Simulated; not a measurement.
# BAs: band gap under strain, part 2 of 2

Plane waves, PAW.

## 7. -4.1 % biaxial strain in x and y, free along z: HSE06

The input, input.yaml:

```yaml
crystal:
  lattice:
    - [0.0, 2.2945185923, 2.4367486877]
    - [2.2945185923, 0.0, 2.4367486877]
    - [2.2945185923, 2.2945185923, 0.0]
  atoms:
    - { symbol: B, position: [0.0, 0.0, 0.0] }
    - { symbol: As, position: [0.25, 0.25, 0.25] }
kpoints:
  mp_grid: { grid: [6, 6, 6] }
  band_path:
    path:
      - [0.0, 0.0, 0.0]
      - [-0.5, -0.5, 0.0]
      - [-0.375, -0.375, 0.25]
      - [-0.375, 0.0, 0.375]
      - [0.0, 0.0, 0.5]
      - [-0.5, -0.25, 0.25]
      - [0.0, 0.4, 0.4]
    npoints: 1
hamiltonian:
  xc: hse06
scf:
  occupations: { method: fixed }
  n_extra_bands: 4
output:
  forces: true
  stress: true
  eigenvalues: true
```

Output, shortened:

```text
Warning: output.stress: scf.convergence.dr2_threshold = 1e-7 eV (the SCF's general default) is looser than the 2e-10 eV advised for a printed stress (1e-10 eV for each atom of the cell: 2). What an SCF threshold leaves in a stress goes as its square root, and in the free energy as the [...]
Warning: output.stress: scf.exx.energy_threshold = 1e-6 eV is looser than the 2e-8 eV advised for a stress under a hybrid functional (1e-8 eV for each atom of the cell: 2). Every SCF of the exchange loop can meet its threshold on dr2 while the loop round them stops early: no threshold on [...]
Warning: RAYON_NUM_THREADS=4 ignored (pool sized by the plan → 4); use --threads N
scf.n_extra_bands = 4 over 9 filled bands (N_el = 18.0): the run solves 13 bands
[...]
Pseudopotentials: kind: paw
Pseudopotential: B, paw, valence charge 3, recommended cutoff 420 eV (normal), B.paw
Pseudopotential: As, paw, valence charge 15, recommended cutoff 420 eV (normal), As.paw
Functional definition: HSE06
[...]
davidson cushion auto → on  (no smearing: the cushion is to keep the highest requested band from converging to the state above it; pin scf.eigensolver.cushion to override)
[...]
SCF iter   4: F=-5013.385675 eV  HF=-5013.385675 eV  |F-HF|=2.01e-10  |Δ(HF+E_count)|=   1.44e-8  Δρ=3.07e-6  dr2=2.66e-9  ethr=8.86e-11  ⟨swp⟩=3.0  Hψ=1101  notcnv=0
[...]
hybrid outer 2: dexx = +8.973e-7 eV, tail = 2.69e-8 eV, Δε = 2.60e-3 eV (about 1.01e-4 eV left of the loop's levels)
NSCF: frozen V_eff on 7 k-points
hybrid SCF converged: 2 outer / 9 inner (+3 warm-up), last move |dexx| = 8.97e-7 eV, tail = 2.69e-8 eV
Stability not checked: this state was not tested for a lower state beside it, because the functional holds exact exchange (a hybrid, or Hartree-Fock), whose exchange loop this test does not read (fock_operator; see scf.lower_state_search)
Free energy (F): -5013.385675 eV
Frozen-core exchange: fock
[...]
E sigma→0 (E₀):  -5013.385675 eV
Fermi energy:    11.963478 eV
[...]
--- Forces (eV/Å), atoms counted from 1 ---
  atom   1  B      0.00000000     0.00000000    -0.00000000
  atom   2  As     0.00000000    -0.00000000     0.00000000
[...]
--- Stress (GPa, compression-positive) ---
       14.417940       0.000000       0.000000
       -0.000000      14.417940       0.000000
        0.000000       0.000000      -0.983275
  P = ⅓ Tr σ = 9.2842 GPa (92.842 kbar)
--- Band table (eV; the first three rows and the last of 30) ---
  k-point 0: bands = ["-27.6567", "-27.6456", "-27.6456", "-27.6198", "-27.6131", "-5.8202", "11.2769", "11.9635", "11.9635", "15.8295", "15.8295", "16.2209", "18.3840"]
[...]
```

It took 18 s on 4 threads of an Arm CPU, shared host; peak memory 0.89 GiB.

The HSE06 gap is 1.27 eV and indirect (Γ to (0.00, 0.40, 0.40)), with 3.87 eV as the least direct one.

## 8. +4.8 % biaxial strain in the (111) plane, free along [111]: PBE

Space group R3m (No. 160), trigonal; conventional cell a = 3.546 Å, c = 8.209 Å, 14.90 Å³ an atom. B has 4 As at 2.07–2.15 Å; As has 4 B at 2.07–2.15 Å. The free direction took -0.92 %.

The input, input.yaml:

```yaml
crystal:
  lattice:
    - [-0.0915463243, 2.4156092979, 2.4156092979]
    - [2.4156092979, -0.0915463243, 2.4156092979]
    - [2.4156092979, 2.4156092979, -0.0915463243]
  atoms:
    - { symbol: B, position: [-0.0012370111, -0.0012370111, -0.0012370111] }
    - { symbol: As, position: [0.2512370111, 0.2512370111, 0.2512370111] }
kpoints:
  mp_grid: { grid: [10, 10, 10] }
  band_path:
    path:
      - [0.0, 0.0, 0.0]
      - [-0.5, -0.5, 0.0]
      - [-0.375, -0.375, 0.25]
      - [-0.375, 0.0, 0.375]
      - [0.0, 0.0, 0.5]
      - [-0.5, -0.25, 0.25]
      - [0.0, 0.4, 0.4]
    npoints: 1
hamiltonian:
  xc: pbe
scf:
  occupations: { method: fermi_dirac, width: 0.02 }
  n_extra_bands: 4
output:
  forces: true
  stress: true
  eigenvalues: true
```

Output:

```text
Warning: RAYON_NUM_THREADS=4 ignored (pool sized by the plan → 4); use --threads N
scf.n_extra_bands = 4 over 9 filled bands (N_el = 18.0): the run solves 13 bands
[... 9 set-up lines as earlier in the session ...]
Crystal: 2 atoms, lattice volume = 29.793 Å³
Basis set: ecut = 420 eV, 585 PW (Γ), exchange–correlation on 48×48×48 points (8 copies of the dense FFT grid, shifted against one another)
Bands: 13, of which v1, the nominal top of the filled ones, is band 9 counted from 1 (8 counted from 0)
[... 1 set-up line as earlier in the session ...]
Space group: R3m (ITA 160), of the structure as read, at distance tolerance 3.1e-5 Å
k-points: 116 of 1000 (time reversal used)
[... 8 set-up lines as earlier in the session ...]
SCF iter   1: F=—  HF=-5012.004251 eV  |F-HF|=—  |Δ(HF+E_count)|=         —  Δρ=7.70e-4  dr2=5.12e-5  ethr=1.77e-3  ⟨swp⟩=6.0  Hψ=8475  notcnv=0
preconditioner: auto → none  [insulator: Δε(μ)=1.035 eV  Ē_g=11.709 eV  σ=0.020 eV  W_gap=1.00  n_scr=8 (ndim 8)  ℏωp=19.2 eV  f_vac=0.003  D(μ)=0.00/eV (n_scr^D=0)  ε∞_Penn≈3.7]
SCF iter   2: F=—  HF=-5012.004315 eV  |F-HF|=—  |Δ(HF+E_count)|=   6.39e-5  Δρ=4.23e-4  dr2=2.78e-5  ethr=2.84e-7  ⟨swp⟩=2.4  Hψ=3618  notcnv=0
SCF iter   3: F=—  HF=-5012.004355 eV  |F-HF|=—  |Δ(HF+E_count)|=   3.98e-5  Δρ=1.89e-4  dr2=7.04e-6  ethr=1.54e-7  ⟨swp⟩=2.0  Hψ=2552  notcnv=0
SCF iter   4: F=—  HF=-5012.004362 eV  |F-HF|=—  |Δ(HF+E_count)|=   6.96e-6  Δρ=5.13e-5  dr2=7.20e-7  ethr=3.91e-8  ⟨swp⟩=2.0  Hψ=1854  notcnv=0
iter 5 did not close the SCF: its close was put off for the readings that it lacked (scf_convergence_deferred on its scf_iter line)
SCF iter   5: F=-5012.004362 eV  HF=-5012.004362 eV  |F-HF|=3.84e-8  |Δ(HF+E_count)|=   1.31e-7  Δρ=1.22e-5  dr2=5.45e-8  ethr=4.00e-9  ⟨swp⟩=2.0  Hψ=2550  notcnv=0
SCF iter   6: F=-5012.004362 eV  HF=-5012.004362 eV  |F-HF|=5.06e-10  |Δ(HF+E_count)|=   7.34e-9  Δρ=3.49e-6  dr2=2.80e-9  ethr=3.03e-10  ⟨swp⟩=2.2  Hψ=4924  notcnv=0
SCF 1 converged in 6 iterations: F = -5012.004362 eV  dr2 = 2.80e-9
NSCF: frozen V_eff on 7 k-points
SCF converged after 6 iterations
Free energy (F): -5012.004362 eV
Harris-Foulkes:  -5012.004362 eV  (|F-HF|=5.06e-10)
Internal energy: -5012.004362 eV  (E = F + TS)
E sigma→0 (E₀):  -5012.004362 eV
Fermi energy:    10.397366 eV
--- Per-component energies (eV) ---
  E_band       = -230.957109
  E_kinetic    = 148.390060
  E_local      = -1772.600605  (includes V_loc(G=0)·N_el)
  E_nonlocal   = -657.926864
  E_hartree    = 970.020168
  E_xc         = -110.060588
  E_vxc        = -115.846740  (∫ρ·V_xc dr)
  E_paw        = -1915.179826  (= ΣΔE_a)
  E_vpaw       = 226.988346  (= ΣTr[D̂ρ^β])
  E_aug_tail   = 0.000006  (compensation charges beyond the density's cutoff)
  E_ewald      = -1674.646713
  E_smearing   = -0.000000  (= −TS)
  E_closure    = -0.000000  (closes the sum)
  Σ components = -5012.004362   (vs F -5012.004362, Δ=0.00e0)
--- Forces (eV/Å), atoms counted from 1 ---
  atom   1  B     -0.02640162    -0.02640162    -0.02640162
  atom   2  As     0.02640199     0.02640199     0.02640199
  max |Σ_I F_I| component: 3.68e-7 eV/Å
--- Stress (GPa, compression-positive) ---
       -7.492560       4.727952       4.727952
        4.727952      -7.492560       4.727952
        4.727952       4.727952      -7.492560
  P = ⅓ Tr σ = -7.4926 GPa (-74.926 kbar)
--- Band table (eV; the first three rows and the last of 116) ---
  k-point 0: bands = ["-25.9481", "-25.9481", "-25.9422", "-25.9294", "-25.9294", "-4.8719", "9.6772", "9.6772", "9.9013", "12.6537", "12.6586", "12.6586", "14.2190"]
  k-point 1: bands = ["-25.9478", "-25.9476", "-25.9418", "-25.9295", "-25.9292", "-4.7258", "8.2842", "9.4319", "9.6178", "12.6968", "13.0076", "13.6321", "14.6959"]
  k-point 2: bands = ["-25.9471", "-25.9462", "-25.9409", "-25.9299", "-25.9284", "-4.2971", "6.0611", "8.9593", "9.1081", "12.6070", "13.6836", "14.3336", "16.2565"]
  k-point 115: bands = ["-25.9452", "-25.9452", "-25.9409", "-25.9247", "-25.9247", "-1.9320", "1.6071", "7.7618", "7.7618", "11.2896", "14.1833", "14.1833", "18.1614"]
```

Wall time 1.4 s (4 threads of an Arm CPU, shared host); peak memory 0.36 GiB.

The PBE gap is 1.03 eV and indirect (Γ to (0.00, 0.40, 0.40)), with 2.75 eV as the least direct one.

Near the gap, in eV above the top of the last filled band v; c is the band after it:

```
point    v−1      v     c   c+1
    Γ  -0.22   0.00  2.75  2.76
    X  -4.10  -3.59  1.04  1.76
    U  -5.46  -3.53  1.62  5.69
    K  -5.57  -3.08  2.27  4.65
    L  -1.72  -1.66  2.23  4.39
    W  -5.09  -4.82  4.81  5.31
```

## 9. +4.8 % biaxial strain in the (111) plane, free along [111]: r2SCAN

input.yaml, as its differences from that of step 8:

```diff
@@ -21,5 +21,5 @@
 hamiltonian:
-  xc: pbe
+  xc: r2scan
 scf:
-  occupations: { method: fermi_dirac, width: 0.02 }
+  occupations: { method: fixed }
   n_extra_bands: 4
```

Output:

```text
Warning: RAYON_NUM_THREADS=4 ignored (pool sized by the plan → 4); use --threads N
scf.n_extra_bands = 4 over 9 filled bands (N_el = 18.0): the run solves 13 bands
[... 5 set-up lines as earlier in the session ...]
  parameter k0 = 0.174
  parameter k1 = 0.065
  parameter a1 = 4.9479
  exchange = r2scan_x(k0 = k0, k1 = k1, a1 = a1)
  correlation = r2scan_c
Crystal: 2 atoms, lattice volume = 29.793 Å³
Basis set: ecut = 500 eV, 741 PW (Γ), exchange–correlation on 100×100×100 points (64 copies of the dense FFT grid, shifted against one another)
Bands: 13, of which v1, the nominal top of the filled ones, is band 9 counted from 1 (8 counted from 0)
[... 2 set-up lines as earlier in the session ...]
k-points: 116 of 1000 (time reversal used)
[... 3 set-up lines as earlier in the session ...]
PAW frozen core: B, regenerated for the run's functional (the file was generated under x = pbe(κ = 0.804, μ = 0.2195149727645171), c = pbe(β = 0.06672455060314922))
PAW frozen core: As, regenerated for the run's functional (the file was generated under x = pbe(κ = 0.804, μ = 0.2195149727645171), c = pbe(β = 0.06672455060314922))
PAW one-centre angular grid: B, 302 points (default); XC on 160 Gauss nodes
PAW one-centre angular grid: As, 590 points (default); XC on 160 Gauss nodes
[... 2 set-up lines as earlier in the session ...]
Functional: x = r2scan, c = r2scan; τ floored in thin density (d = 2e-4 eV/Å³)
SCF iter   1: F=—  HF=-5021.190006 eV  |F-HF|=—  |Δ(HF+E_count)|=         —  Δρ=5.77e-3  dr2=1.17e-2  dr2_τ=7.28e-2  ethr=1.77e-3  ⟨swp⟩=4.2  Hψ=7432  notcnv=0  defer=143
preconditioner: auto → none  [insulator: Δε(μ)=1.181 eV  Ē_g=12.462 eV  n_scr=8 (ndim 8)  ℏωp=19.2 eV  f_vac=0.003  ε∞_Penn≈3.4]
SCF iter   2: F=—  HF=-5021.208841 eV  |F-HF|=—  |Δ(HF+E_count)|=   1.88e-2  Δρ=2.28e-3  dr2=9.59e-4  dr2_τ=1.25e-4  ethr=6.48e-5  ⟨swp⟩=2.2  Hψ=3743  notcnv=0  defer=224
SCF iter   3: F=—  HF=-5021.208810 eV  |F-HF|=—  |Δ(HF+E_count)|=   3.16e-5  Δρ=1.23e-3  dr2=2.01e-4  dr2_τ=2.92e-6  ethr=5.33e-6  ⟨swp⟩=3.0  Hψ=2789  notcnv=0  defer=227
SCF iter   4: F=—  HF=-5021.208865 eV  |F-HF|=—  |Δ(HF+E_count)|=   5.59e-5  Δρ=1.17e-4  dr2=2.90e-6  dr2_τ=1.29e-7  ethr=1.12e-6  ⟨swp⟩=1.8  Hψ=1602  notcnv=0  defer=214
SCF iter   5: F=—  HF=-5021.208865 eV  |F-HF|=—  |Δ(HF+E_count)|=   4.99e-7  Δρ=1.53e-5  dr2=3.42e-8  dr2_τ=5.31e-9  ethr=1.61e-8  ⟨swp⟩=2.5  Hψ=2253  notcnv=0  defer=9
SCF iter   6: F=-5021.208865 eV  HF=-5021.208865 eV  |F-HF|=6.39e-9  |Δ(HF+E_count)|=   1.51e-9  Δρ=8.07e-6  dr2=8.92e-9  dr2_τ=2.42e-10  ethr=1.90e-10  ⟨swp⟩=5.9  Hψ=6706  notcnv=0
SCF 1 converged in 6 iterations: F = -5021.208865 eV  dr2 = 8.92e-9
NSCF: frozen V_eff on 7 k-points
SCF converged after 6 iterations
Free energy (F): -5021.208865 eV
Harris-Foulkes:  -5021.208865 eV  (|F-HF|=6.39e-9)
Internal energy: -5021.208865 eV  (E = F + TS)
E sigma→0 (E₀):  -5021.208865 eV
Fermi energy:    9.807064 eV
--- Per-component energies (eV) ---
  E_band       = -243.262861
  E_kinetic    = 147.825577
  E_local      = -1772.903719  (includes V_loc(G=0)·N_el)
  E_nonlocal   = -657.764867
  E_hartree    = 971.045981
  E_xc         = -104.246884
  E_vxc        = -123.642582  (∫ρ·V_xc dr)
  E_paw        = -1929.042382  (= ΣΔE_a)
  E_vpaw       = 214.935944  (= ΣTr[D̂ρ^β])
  E_aug_tail   = -0.000007  (compensation charges beyond the density's cutoff)
  E_vtau       = 6.194118  (kinetic-family band-sum trace: ∫τ·v_τ [+ j·A + Jᵃ·Aᵃ] dr)
  E_ewald      = -1674.646713
  E_core_change = -1.475850  (= ΣΔE_core)
  E_smearing   = -0.000000  (= −TS)
  E_closure    = -0.000000  (closes the sum)
  Σ components = -5021.208865   (vs F -5021.208865, Δ=0.00e0)
--- Forces (eV/Å), atoms counted from 1 ---
  atom   1  B     -0.00107566    -0.00107566    -0.00107566
  atom   2  As     0.00106320     0.00106320     0.00106320
  max |Σ_I F_I| component: 1.25e-5 eV/Å
--- Stress (GPa, compression-positive) ---
       -9.668392       4.887703       4.887703
        4.887703      -9.668392       4.887703
        4.887703       4.887703      -9.668392
  P = ⅓ Tr σ = -9.6684 GPa (-96.684 kbar)
--- Band table (eV; the first three rows and the last of 116) ---
  k-point 0: bands = ["-26.8418", "-26.8418", "-26.8373", "-26.8180", "-26.8180", "-5.6989", "9.5728", "9.5728", "9.8071", "12.7252", "12.7252", "12.7996", "14.4509"]
  k-point 1: bands = ["-26.8415", "-26.8412", "-26.8369", "-26.8181", "-26.8178", "-5.5449", "8.1079", "9.3110", "9.5043", "12.8441", "13.0979", "13.7642", "14.9716"]
  k-point 2: bands = ["-26.8406", "-26.8397", "-26.8358", "-26.8185", "-26.8171", "-5.0928", "5.7671", "8.8072", "8.9598", "12.7825", "13.8201", "14.4966", "16.6620"]
  k-point 115: bands = ["-26.8375", "-26.8375", "-26.8359", "-26.8137", "-26.8137", "-2.5854", "1.0579", "7.5358", "7.5358", "11.3952", "14.3551", "14.3551", "18.6958"]
```

Wall time 3.3 s (4 threads of an Arm CPU, shared host); peak memory 0.44 GiB.

Gap with r2SCAN: 1.21 eV, valence top at Γ, conduction bottom at (0.00, 0.40, 0.40). Least direct gap: 2.92 eV.

Stress along x, y, z: -9.67, -9.67, -9.67 GPa (compression positive); off the diagonal xy, xz, yz: 4.89, 4.89, 4.89 GPa.

## 10. +4.8 % biaxial strain in the (111) plane, free along [111]: HSE06

input.yaml, as its differences from that of step 9:

```diff
@@ -9,3 +9,3 @@
 kpoints:
-  mp_grid: { grid: [10, 10, 10] }
+  mp_grid: { grid: [6, 6, 6] }
   band_path:
@@ -21,3 +21,3 @@
 hamiltonian:
-  xc: r2scan
+  xc: hse06
 scf:
```

Output, shortened:

```text
Warning: output.stress: scf.convergence.dr2_threshold = 1e-7 eV (the SCF's general default) is looser than the 2e-10 eV advised for a printed stress (1e-10 eV for each atom of the cell: 2). What an SCF threshold leaves in a stress goes as its square root, and in the free energy as the [...]
Warning: output.stress: scf.exx.energy_threshold = 1e-6 eV is looser than the 2e-8 eV advised for a stress under a hybrid functional (1e-8 eV for each atom of the cell: 2). Every SCF of the exchange loop can meet its threshold on dr2 while the loop round them stops early: no threshold on [...]
Warning: RAYON_NUM_THREADS=4 ignored (pool sized by the plan → 4); use --threads N
scf.n_extra_bands = 4 over 9 filled bands (N_el = 18.0): the run solves 13 bands
[...]
[... 4 set-up lines as earlier in the session ...]
[...]
davidson cushion auto → on  (no smearing: the cushion is to keep the highest requested band from converging to the state above it; pin scf.eigensolver.cushion to override)
[...]
hybrid outer 2: dexx = +2.062e-7 eV, tail = 1.12e-8 eV, Δε = 1.28e-3 eV (about 4.50e-5 eV left of the loop's levels), ΔF = 4.32e-4 eV/Å (tail 1.99e-4)
NSCF: frozen V_eff on 7 k-points
hybrid SCF converged: 2 outer / 12 inner (+2 warm-up), last move |dexx| = 2.06e-7 eV, tail = 1.12e-8 eV
Stability not checked: this state was not tested for a lower state beside it, because the functional holds exact exchange (a hybrid, or Hartree-Fock), whose exchange loop this test does not read (fock_operator; see scf.lower_state_search)
Free energy (F): -5013.325366 eV
Frozen-core exchange: fock
[...]
E sigma→0 (E₀):  -5013.325366 eV
Fermi energy:    9.514911 eV
[...]
--- Forces (eV/Å), atoms counted from 1 ---
  atom   1  B     -0.01227625    -0.01227625    -0.01227625
  atom   2  As     0.01231125     0.01231125     0.01231125
[...]
--- Stress (GPa, compression-positive) ---
      -10.812238       4.951490       4.951490
        4.951490     -10.812238       4.951490
        4.951490       4.951490     -10.812238
  P = ⅓ Tr σ = -10.8122 GPa (-108.122 kbar)
--- Band table (eV; the first three rows and the last of 32) ---
  k-point 0: bands = ["-29.8256", "-29.8256", "-29.8207", "-29.8027", "-29.8027", "-6.7418", "9.3032", "9.3032", "9.5149", "13.0883", "13.0883", "13.2069", "14.8773"]
[...]
```

Run time: 23 s. Hardware: 4 threads of an Arm CPU, shared host; peak memory 1.1 GiB.

Gap with HSE06: 1.68 eV, valence top at Γ, conduction bottom at (0.00, 0.40, 0.40). Least direct gap: 3.57 eV.

## 11. Results

What follows sums up all 2 parts.

Least gap in eV (negative: overlap):

| state | PBE | r2SCAN | HSE06 |
| --- | --- | --- | --- |
| +2.6 % strain along [111] alone | 1.14 | 1.32 | 1.78 |
| -4.1 % biaxial strain in x and y, free along z | 0.65 | 0.81 | 1.27 |
| +4.8 % biaxial strain in the (111) plane, free along [111] | 1.03 | 1.21 | 1.68 |

Where both were run, the HSE06 gap lies +0.62 to +0.65 eV from PBE's, each on its own k points. In PBE the gap is least under -4.1 % biaxial strain in x and y, free along z (0.65 eV) and largest under +2.6 % strain along [111] alone (1.14 eV).
